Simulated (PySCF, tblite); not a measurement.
# C₂H₁₁AsSi₂: geometry, infrared bands and NMR shifts

Aim: predict the infrared bands and NMR shifts of C₂H₁₁AsSi₂ (`C[Si@@H]([AsH2])C[SiH3]`).

The runs use tblite 0.8.0 and PySCF 2.14.0, with density-fitted response routines of our own; the level of theory stands in each step. All values are computed, except where a source is named. Atoms are numbered from 0 throughout.

**1. The starting structure**

16 atoms, charge 0, multiplicity 1; geometry from: force field or distance geometry start.

Bonds of the start (Å): C0–Si1 1.87, Si1–As2 2.30, Si1–C3 1.85, C3–Si4 1.86, C0–H5 1.09, C0–H6 1.12, C0–H7 1.11, Si1–H8 1.47, As2–H9 1.59, As2–H10 1.58, C3–H11 1.13, C3–H12 1.10, Si4–H13 1.49, Si4–H14 1.46, Si4–H15 1.48.

**2. Optimising the geometry with GFN2-xTB**

The job: settings as JSON, then the geometry in Å.

```
{"job": {"kind": "relax", "xc": "GFN2-xTB", "basis": "xTB"}, "charge": 0, "multiplicity": 1}
C     -1.578800    -1.516100     0.023900
Si    -0.652600    -0.018600    -0.619400
As    -1.150000     1.862200     0.599100
C      1.145600    -0.443000    -0.655100
Si     2.179100     0.483200     0.579500
H     -0.958300    -2.395400    -0.147500
H     -2.542700    -1.634000    -0.532600
H     -1.713600    -1.393800     1.116100
H     -1.105700     0.178000    -1.998700
H     -2.489600     1.595000     1.403700
H     -1.503100     3.047200    -0.386600
H      1.248300    -1.544600    -0.419200
H      1.559600    -0.299800    -1.660500
H      3.038200     1.465300    -0.138400
H      1.396800     1.111800     1.642100
H      3.119100    -0.488400     1.182400
```

Launch:

```sh
$ OMP_NUM_THREADS=1 python probes_run.py task.json out
```

The driver reads the jobs from task.json and runs them one after another.

The program printed:

```text
step      E/eV     max force
  0    -426.22902    1.905
  1    -426.43927    1.495
  2    -426.62513    1.160
  3    -426.75519    1.153
  4    -426.85821    0.808
  5    -426.89698    0.514
  6    -426.92133    0.373
  7    -426.93713    0.351
  8    -426.95547    0.493
  9    -426.97206    0.403
 10    -426.98140    0.206
 11    -426.98663    0.204
 12    -426.99261    0.264
 13    -427.00225    0.415
 14    -427.01461    0.441
 15    -427.02514    0.283
 16    -427.03102    0.172
 17    -427.03440    0.150
 18    -427.03761    0.153
 19    -427.04081    0.165
 20    -427.04342    0.124
 21    -427.04578    0.104
 22    -427.04858    0.121
 23    -427.05192    0.170
 24    -427.05479    0.149
 25    -427.05663    0.096
 26    -427.05794    0.085
 27    -427.05934    0.097
 28    -427.06081    0.097
 29    -427.06201    0.078
 30    -427.06297    0.083
 31    -427.06407    0.098
 32    -427.06561    0.112
 33    -427.06721    0.118
 34    -427.06824    0.068
 35    -427.06880    0.048
 36    -427.06927    0.070
 37    -427.07001    0.083
 38    -427.07115    0.103
 39    -427.07252    0.083
 40    -427.07375    0.082
 41    -427.07481    0.079
 42    -427.07599    0.099
 43    -427.07768    0.111
 44    -427.08001    0.122
 45    -427.08255    0.128
 46    -427.08499    0.127
 47    -427.08737    0.119
 48    -427.08976    0.137
 49    -427.09259    0.137
 50    -427.09468    0.257
 51    -427.09840    0.139
 52    -427.10151    0.126
 53    -427.10528    0.140
 54    -427.10750    0.139
 55    -427.11167    0.167
 56    -427.11614    0.193
 57    -427.11762    0.204
 58    -427.12147    0.148
 59    -427.12440    0.138
 60    -427.12864    0.143
 61    -427.13195    0.163
 62    -427.13539    0.154
 63    -427.13816    0.108
 64    -427.13990    0.107
 65    -427.14138    0.095
 66    -427.14326    0.113
 67    -427.14627    0.134
 68    -427.14954    0.174
 69    -427.15242    0.173
 70    -427.15487    0.113
 71    -427.15671    0.086
 72    -427.15762    0.097
 73    -427.15872    0.085
 74    -427.15935    0.071
 75    -427.16014    0.092
 76    -427.16136    0.143
 77    -427.16333    0.179
 78    -427.16531    0.144
 79    -427.16692    0.118
 80    -427.16788    0.075
 81    -427.16878    0.073
 82    -427.16949    0.063
 83    -427.17011    0.055
 84    -427.17064    0.052
 85    -427.17125    0.077
 86    -427.17189    0.075
 87    -427.17241    0.048
 88    -427.17279    0.042
 89    -427.17306    0.045
 90    -427.17341    0.056
 91    -427.17385    0.051
 92    -427.17438    0.064
 93    -427.17498    0.069
 94    -427.17565    0.064
 95    -427.17641    0.086
 96    -427.17729    0.089
 97    -427.17821    0.073
 98    -427.17902    0.054
 99    -427.17966    0.055
100    -427.17992    0.103
101    -427.18063    0.078
102    -427.18126    0.061
103    -427.18333    0.059
104    -427.18492    0.068
105    -427.18739    0.091
106    -427.18869    0.126
107    -427.18266    0.339
108    -427.19065    0.076
109    -427.19145    0.057
110    -427.19311    0.069
111    -427.19365    0.056
112    -427.19448    0.048
113    -427.19495    0.036
114    -427.19535    0.038
115    -427.19565    0.042
116    -427.19605    0.049
117    -427.19647    0.056
118    -427.19689    0.045
119    -427.19718    0.033
120    -427.19736    0.035
121    -427.19750    0.027
122    -427.19766    0.027
123    -427.19784    0.030
124    -427.19801    0.038
125    -427.19816    0.043
126    -427.19833    0.038
127    -427.19854    0.036
128    -427.19882    0.045
129    -427.19911    0.042
130    -427.19941    0.047
131    -427.19967    0.033
132    -427.19990    0.029
133    -427.20008    0.025
134    -427.20022    0.048
135    -427.20042    0.051
136    -427.20072    0.035
137    -427.20116    0.048
138    -427.20153    0.044
139    -427.20189    0.042
140    -427.20211    0.034
141    -427.20231    0.033
142    -427.20253    0.035
143    -427.20283    0.044
144    -427.20318    0.049
145    -427.20349    0.052
146    -427.20369    0.027
147    -427.20380    0.027
148    -427.20387    0.016
149    -427.20395    0.017
150    -427.20402    0.016
151    -427.20407    0.013
152    -427.20412    0.015
153    -427.20418    0.015
154    -427.20427    0.018
155    -427.20434    0.015
156    -427.20440    0.022
157    -427.20445    0.022
158    -427.20452    0.023
159    -427.20462    0.027
160    -427.20472    0.023
161    -427.20485    0.025
162    -427.20502    0.029
163    -427.20524    0.034
164    -427.20548    0.036
165    -427.20564    0.027
166    -427.20573    0.026
167    -427.20578    0.033
168    -427.20585    0.026
169    -427.20597    0.019
170    -427.20606    0.022
171    -427.20616    0.026
172    -427.20625    0.029
173    -427.20634    0.025
174    -427.20641    0.023
175    -427.20646    0.022
176    -427.20652    0.018
177    -427.20657    0.013
178    -427.20660    0.011
179    -427.20663    0.010
180    -427.20665    0.013
181    -427.20669    0.014
182    -427.20673    0.018
183    -427.20676    0.014
184    -427.20679    0.012
185    -427.20681    0.009
```

Step by step: (not every step is listed)

```
step  energy from step 0 (eV)  largest force (eV/Å)
   0                   0.0000                1.9048
   1                  -0.2103                1.4947
   2                  -0.3961                1.1596
   3                  -0.5262                1.1534
   4                  -0.6292                0.8081
   5                  -0.6680                0.5144
   6                  -0.6923                0.3728
   7                  -0.7081                0.3512
   8                  -0.7264                0.4931
  25                  -0.8276                0.0964
  42                  -0.8470                0.0989
  59                  -0.8954                0.1383
  76                  -0.9323                0.1426
  93                  -0.9460                0.0692
 110                  -0.9641                0.0692
 127                  -0.9695                0.0361
 144                  -0.9742                0.0485
 161                  -0.9758                0.0254
 178                  -0.9776                0.0110
 180                  -0.9776                0.0130
 181                  -0.9777                0.0145
 182                  -0.9777                0.0179
 183                  -0.9777                0.0140
 184                  -0.9778                0.0116
 185                  -0.9778                0.0091
```

Close pairs (by a distance rule), those that changed most:

```
   bond  before (Å)  after (Å)  change (Å)
 As2–H9       1.585      1.501      -0.084
As2–H10       1.581      1.501      -0.081
 Si1–C3       1.848      1.913      +0.065
 C3–H11       1.131      1.089      -0.042
Si1–As2       2.296      2.337      +0.042
 C3–Si4       1.857      1.897      +0.040
  C0–H6       1.119      1.087      -0.032
 C0–Si1       1.875      1.906      +0.031
```

The end geometry stands in the next job.

**3. Vibrational analysis with GFN2-xTB**

The job: settings as JSON, then the geometry in Å.

```
{"job": {"kind": "ir", "xc": "GFN2-xTB", "basis": "xTB"}, "charge": 0, "multiplicity": 1}
C     -1.445963    -1.400800     0.518504
Si    -0.788173    -0.040485    -0.642793
As    -1.312713     2.037529     0.289547
C      1.110883    -0.195001    -0.810933
Si     2.092004     0.125627     0.780811
H     -1.141252    -2.392040     0.199990
H     -2.532377    -1.384178     0.553618
H     -1.081617    -1.250619     1.531925
H     -1.366420    -0.298545    -1.985261
H     -2.658059     2.065829    -0.375280
H     -0.733920     2.764065    -0.888916
H      1.362347    -1.180708    -1.200168
H      1.438804     0.521145    -1.566269
H      1.745032     1.458026     1.301843
H      1.773399    -0.894162     1.785475
H      3.530427     0.073263     0.496496
```

The program printed:

```text
mode    cm-1     km/mol
  1      35.7      0.02
  2      73.2      0.12
  3      93.5      0.72
  4     108.2      0.22
  5     124.8      0.23
  6     129.9      1.37
  7     159.6      1.00
  8     236.9      8.70
  9     353.7      2.91
 10     489.4     30.13
 11     509.2     28.52
 12     583.2     59.23
 13     602.2     24.86
 14     635.6     37.53
 15     640.2     52.00
 16     673.8     57.52
 17     700.4    196.46
 18     751.3     66.28
 19     783.4    140.84
 20     788.9    254.08
 21     798.6    327.74
 22     807.9    200.89
 23     819.6    207.98
 24     828.8    110.05
 25    1010.9    169.53
 26    1014.7      1.77
 27    1126.7     73.44
 28    1366.4     12.95
 29    1455.1      0.52
 30    1486.8      0.23
 31    1490.5      0.68
 32    1915.0    789.95
 33    1918.3    536.55
 34    2068.6    421.40
 35    2172.6    324.32
 36    2227.9    436.71
 37    2233.7    214.62
 38    2961.5     42.96
 39    2984.7     24.11
 40    3019.7     37.97
 41    3024.9     25.66
 42    3047.7     26.90
```

Which atoms move in the most intense modes:

```
cm⁻¹  km/mol               atoms
 789   254.1  H13 50 %, H15 28 %
 799   327.7  H15 45 %, H14 34 %
1915   790.0             H9 91 %
1918   536.5            H10 91 %
2069   421.4             H8 96 %
2173   324.3            H13 97 %
2228   436.7  H15 66 %, H14 30 %
2234   214.6  H14 67 %, H15 31 %
```

**4. Nuclear shieldings: PBE0/pcSseg-1**

The job, as its differences from that of step 3:

```diff
@@ -1,2 +1,2 @@
-{"job": {"kind": "ir", "xc": "GFN2-xTB", "basis": "xTB"}, "charge": 0, "multiplicity": 1}
+{"job": {"kind": "nmr", "xc": "PBE0", "basis": "pcSseg-1"}, "charge": 0, "multiplicity": 1}
 C     -1.445963    -1.400800     0.518504
```

With the program's defaults for keys left out, this is: GIAO PBE0/pcSseg-1 NMR shielding, non-relativistic, gas phase.

The program printed:

```text
coarse grid: 57712 points
cycle   1  E = -2896.7637455068  dE = -8.273e-01  |g| = 7.792e-01  |ddm| = 3.551e+00
cycle   2  E = -2896.7486593394  dE =  1.509e-02  |g| = 6.538e-01  |ddm| = 7.942e-01
cycle   3  E = -2896.8176582447  dE = -6.900e-02  |g| = 1.271e-01  |ddm| = 5.745e-01
cycle   4  E = -2896.8218077458  dE = -4.150e-03  |g| = 2.816e-02  |ddm| = 1.563e-01
cycle   5  E = -2896.8219893950  dE = -1.816e-04  |g| = 6.553e-03  |ddm| = 3.339e-02
cycle   6  E = -2896.8220010733  dE = -1.168e-05  |g| = 1.353e-03  |ddm| = 7.906e-03
cycle   7  E = -2896.8220015121  dE = -4.388e-07  |g| = 3.663e-04  |ddm| = 1.758e-03
final grid: 118440 points
cycle   8  E = -2896.8220105028  dE = -6.090e-08  |g| = 4.050e-04  |ddm| = 1.999e-03
cycle   9  E = -2896.8220104911  dE =  1.174e-08  |g| = 4.684e-04  |ddm| = 1.005e-03
cycle  10  E = -2896.8220105442  dE = -5.311e-08  |g| = 3.498e-05  |ddm| = 4.926e-04
cycle  11  E = -2896.8220105445  dE = -3.206e-10  |g| = 7.545e-06  |ddm| = 4.412e-05
converged SCF energy = -2896.8220105445

GIAO shielding tensors (ppm)
atom      isotropic    diamagn.    paramagn.     s11        s22        s33       span
  0 C      187.624     254.024     -66.400    182.959    184.693    195.221     12.263
  1 Si     363.676     880.248    -516.572    331.790    370.862    388.377     56.587
  2 As    1997.117    2879.074    -881.957   1844.998   1982.275   2164.078    319.080
  3 C      192.756     257.995     -65.239    179.015    197.498    201.755     22.740
  4 Si     428.258     879.980    -451.722    405.378    412.915    466.480     61.102
  5 H       31.391      31.063       0.329     26.487     28.356     39.332     12.845
  6 H       31.395      30.003       1.391     26.349     29.115     38.721     12.372
  7 H       31.308      32.222      -0.914     27.093     29.948     36.883      9.789
  8 H       26.375      29.688      -3.313     22.966     24.074     32.086      9.121
  9 H       30.001      29.607       0.394     22.377     24.306     43.319     20.942
 10 H       30.145      30.262      -0.117     22.284     25.426     42.724     20.440
 11 H       31.624      32.109      -0.484     26.335     28.458     40.079     13.743
 12 H       31.760      32.069      -0.309     26.821     29.222     39.236     12.415
 13 H       27.623      29.605      -1.982     22.643     28.970     31.256      8.614
 14 H       27.782      29.730      -1.948     23.911     26.835     32.599      8.688
 15 H       27.686      28.677      -0.990     23.921     25.008     34.131     10.211
```

Run time: 67 s. Hardware: 1 thread of Intel Xeon at 2.50GHz, shared host; peak memory 0.96 GiB.

Shifts follow as δ = σ(reference) − σ, with reference shieldings (ppm) from runs at the same level and on the same kind of geometry: ¹H TMS 31.72, ¹³C TMS 186.9, ²⁹Si TMS 349.2, ⁷⁵As AsH3 1989. The references are single molecules in the gas phase. Shifts against hydride references such as AlH4− lie on their own scale. Atoms listed in one row are averaged.

| atoms | environment | σ (ppm) | δ (ppm) |
| --- | --- | --- | --- |
| C0 | methyl carbon bonded to Si | 187.6 | -0.7 |
| C3 | sp3 CH2 bonded to 2 Si | 192.8 | -5.8 |
| H8 | hydrogen on a silicon bonded to 2 C, As | 26.38 | 5.34 |
| H13, H14, H15 | hydrogen on a silicon bonded to C | 27.70 | 4.02 |
| H9, H10 | hydrogen on an arsenic bonded to Si | 30.07 | 1.64 |
| H5, H6, H7 | hydrogen on a methyl carbon bonded to Si | 31.36 | 0.35 |
| H11 | hydrogen on an sp3 CH2 bonded to 2 Si | 31.62 | 0.09 |
| H12 | hydrogen on an sp3 CH2 bonded to 2 Si | 31.76 | -0.04 |
| Si1 | silicon bonded to 2 C, As, H | 363.7 | -14.5 |
| Si4 | silicon bonded to C, 3 H | 428.3 | -79.1 |
| As2 | arsenic bonded to Si, 2 H | 1997 | -8 |

The run also stored atomic charges by several schemes (e):

```csv
atoms,Mulliken,IAO,Hirshfeld,ESP fit
C0,-0.61,-0.71,-0.22,-0.40
Si1,0.70,0.72,0.30,0.52
As2,-0.35,-0.07,0.04,-0.25
C3,-0.84,-0.82,-0.25,-0.33
Si4,0.48,0.60,0.30,0.42
```

Mayer bond orders: C0–Si1 0.96, Si1–As2 0.95, Si1–C3 0.91, C3–Si4 0.92.

**5. What came out**

```
                                                              quantity                                    value
                             strongest single infrared mode (GFN2-xTB)                    1915 cm⁻¹, 790 km/mol
                                          zero-point energy (GFN2-xTB)                            69.0 kcal/mol
                                ¹³C shifts against TMS (PBE0/pcSseg-1)                           -0.7, -5.8 ppm
¹H shifts against TMS (PBE0/pcSseg-1, means over atoms taken as alike)  5.34, 4.02, 1.64, 0.35, 0.09, -0.04 ppm
                               ²⁹Si shifts against TMS (PBE0/pcSseg-1)                         -14.5, -79.1 ppm
                              ⁷⁵As shifts against AsH3 (PBE0/pcSseg-1)                                   -8 ppm
```

Over 185 steps the energy fell by 0.978 eV; of the close pairs, As2–H9 changed most, 1.585 to 1.501 Å. No mode is imaginary among the 42: a minimum at this level. Unscaled tight-binding wavenumbers are off by several per cent, some by more. Its intensities can rank the bands wrongly. At PBE0/pcSseg-1: The widest tensor belongs to As2: span 319 ppm, with a paramagnetic part of -882 ppm. Spin-orbit coupling is left out, which matters for shieldings and couplings at and beside the heavy atoms.
